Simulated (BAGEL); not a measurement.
**BHSClF (SMILES FB(S)Cl): HF/def2-SVPD (density fitting with qzvpp-jkfit)**

What is the vertical ionisation energy of BHSClF at HF/def2-SVPD (density fitting with qzvpp-jkfit)? 

The results are computed with BAGEL 1.2.2.

30 further runs of the same task are left out: 30 set aside as unsound or not needed.

## (1) The structure to begin with

BHSClF has 5 atoms, charge 0, and is taken as a singlet. SMILES: `FB(S)Cl`. The shape is that of a PBE0-D4/def2-TZVP optimisation. This is one conformer, not always the lowest.

Bond lengths: F1–B2 1.319 Å, B2–S3 1.794 Å, B2–Cl4 1.749 Å, S3–H5 1.344 Å. Angles: F1–B2–S3 121.9°, F1–B2–Cl4 118.8°, S3–B2–Cl4 119.3°, B2–S3–H5 95.1°.

## (2) A single-point energy at HF/def2-SVPD (density fitting with qzvpp-jkfit)

input.json

```json
{ "bagel": [

{
  "title": "molecule",
  "basis": "def2-svpd.json",
  "df_basis": "qzvpp-jkfit",
  "angstrom": "true",
  "geometry": [
    { "atom": "F", "xyz": [   -0.530000,   -1.166500,    0.714900 ] },
    { "atom": "B", "xyz": [   -0.425100,   -0.151000,   -0.119600 ] },
    { "atom": "S", "xyz": [    1.059600,    0.851000,   -0.211000 ] },
    { "atom": "Cl", "xyz": [   -1.776300,    0.224400,   -1.165000 ] },
    { "atom": "H", "xyz": [    1.721700,    0.168500,    0.739200 ] }
  ]
},
{
  "title": "hf"
},
{
  "title": "print",
  "file": "orbitals.molden",
  "orbitals": "true"
}

]}
```

The basis set def2-SVPD is read from a file made from the Basis Set Exchange's data (not shown).

Run with:

```
$ BAGEL_NUM_THREADS=1 BAGEL input.json > input.out
```

The program printed:

```text
* using 1 threads per process

  ===============================================================
  ===============================================================

  *** Geometry ***

  { "atom" : "F", "xyz" : [     -1.001555,     -2.204366,      1.350965 ] },
  { "atom" : "B", "xyz" : [     -0.803323,     -0.285349,     -0.226011 ] },
  { "atom" : "S", "xyz" : [      2.002354,      1.608157,     -0.398732 ] },
  { "atom" : "Cl", "xyz" : [     -3.356721,      0.424055,     -2.201531 ] },
  { "atom" : "H", "xyz" : [      3.253541,      0.318419,      1.396886 ] },

  Number of auxiliary basis functions:      426

  Since a DF basis is specified, we compute 2- and 3-index integrals:
    o Being stored without compression. Storage requirement is 0.038 GB

  Number of basis functions:      105
  Number of electrons      :       48

    * METHOD: MOLECULE                             0.19

  *** RHF ***

  === Nuclear Repulsion ===
   184.4371123517

      * DIIS with orbital gradients will be used.

  === RHF iteration (def2-svpd.json) ===
      0       -981.31730258          0.01626311           0.09
      1       -981.44694839          0.01202167           0.09
      2       -981.51616547          0.00151941           0.09
      3       -981.51816527          0.00033602           0.09
      4       -981.51827304          0.00010040           0.09
      5       -981.51828330          0.00002102           0.11
      6       -981.51828376          0.00000706           0.09
      7       -981.51828380          0.00000245           0.09
      8       -981.51828381          0.00000096           0.09
      9       -981.51828381          0.00000024           0.09
     10       -981.51828381          0.00000008           0.09
     11       -981.51828381          0.00000002           0.09
     12       -981.51828381          0.00000001           0.09
    * SCF iteration converged.

    * Permanent dipole moment:
           (   -0.437780,    -0.020116,    -0.214750) a.u.

    * METHOD: HF                                   1.42

    * METHOD: PRINT                                0.02

  ===============================================================
```

Wall time 1.9 s (1 thread of Arm Neoverse V2, shared host); peak memory 0.13 GiB.

## (3) The doublet cation

input.json

```json
{ "bagel" : [

{
  "title" : "molecule",
  "basis" : "def2-svpd.json",
  "df_basis" : "qzvpp-jkfit",
  "angstrom" : true,
  "geometry" : [
    { "atom" : "F", "xyz" : [      -0.530000,      -1.166500,       0.714900 ] },
    { "atom" : "B", "xyz" : [      -0.425100,      -0.151000,      -0.119600 ] },
    { "atom" : "S", "xyz" : [       1.059600,       0.851000,      -0.211000 ] },
    { "atom" : "Cl", "xyz" : [      -1.776300,       0.224400,      -1.165000 ] },
    { "atom" : "H", "xyz" : [       1.721700,       0.168500,       0.739200 ] }
  ]
},

{ "title" : "uhf", "charge" : 1, "nopen" : 1 },

{ "title" : "print", "file" : "orbitals.molden", "orbitals" : true }

]}
```

The basis set def2-SVPD is read from a file made from the Basis Set Exchange's data (not shown).

Run with:

```
$ BAGEL_NUM_THREADS=1 BAGEL input.json > input.out
```

The program printed:

```text
* using 1 threads per process

  ===============================================================
  ===============================================================

  *** Geometry ***

  { "atom" : "F", "xyz" : [     -1.001555,     -2.204366,      1.350965 ] },
  { "atom" : "B", "xyz" : [     -0.803323,     -0.285349,     -0.226011 ] },
  { "atom" : "S", "xyz" : [      2.002354,      1.608157,     -0.398732 ] },
  { "atom" : "Cl", "xyz" : [     -3.356721,      0.424055,     -2.201531 ] },
  { "atom" : "H", "xyz" : [      3.253541,      0.318419,      1.396886 ] },

  Number of auxiliary basis functions:      426

  Since a DF basis is specified, we compute 2- and 3-index integrals:
    o Being stored without compression. Storage requirement is 0.038 GB

  Number of basis functions:      105
  Number of electrons      :       48

    * METHOD: MOLECULE                             0.20

  *** Open-shell HF ***

  === Nuclear Repulsion ===
   184.4371123517

      * DIIS with orbital gradients will be used.

  === UHF iteration (def2-svpd.json) ===
      0       -980.90153798          0.03737084           0.19
      1       -981.05710159          0.02740439           0.19
      2       -981.11334138          0.01665993           0.20
      3       -981.15169248          0.00127774           0.19
      4       -981.15244349          0.00033250           0.19
      5       -981.15254050          0.00014347           0.19
      6       -981.15257601          0.00005238           0.19
      7       -981.15258457          0.00002574           0.19
      8       -981.15258726          0.00001260           0.20
      9       -981.15258832          0.00000539           0.19
     10       -981.15258856          0.00000238           0.19
     11       -981.15258861          0.00000114           0.19
     12       -981.15258863          0.00000049           0.19
     13       -981.15258863          0.00000021           0.19
     14       -981.15258863          0.00000010           0.19
     15       -981.15258863          0.00000005           0.20
     16       -981.15258863          0.00000002           0.19
     17       -981.15258863          0.00000001           0.19
     18       -981.15258863          0.00000001           0.19
    * SCF iteration converged.

    * S^2 (UHF) is 0.7626

    * Permanent dipole moment:
           (   -2.157912,    -0.818928,    -0.426451) a.u.

    * METHOD: UHF                                  3.84

    * METHOD: PRINT                                0.02

  ===============================================================
```

It took 4.5 s on 1 thread of Arm Neoverse V2, shared host; peak memory 0.13 GiB.

## (4) Results

At HF/def2-SVPD (density fitting with qzvpp-jkfit):

| quantity | value |
| --- | --- |
| singlet BHSClF: total energy | -981.51828 Eh |
| singlet BHSClF: dipole moment | 1.24 D |
| singlet BHSClF: HOMO energy | -11.27 eV |
| singlet BHSClF: LUMO energy | 1.71 eV |
| singlet BHSClF: HOMO–LUMO gap | 12.98 eV |
| doublet cation: total energy | -981.15259 Eh |
| doublet cation: ⟨S²⟩ | 0.763 |
| vertical ionisation energy (to the doublet cation) | 9.951 eV |

**Reading.** Removing an electron at fixed nuclei costs 9.95 eV (960 kJ/mol). The negative HOMO energy of the first species, 11.27 eV, lies 1.32 eV above that difference.
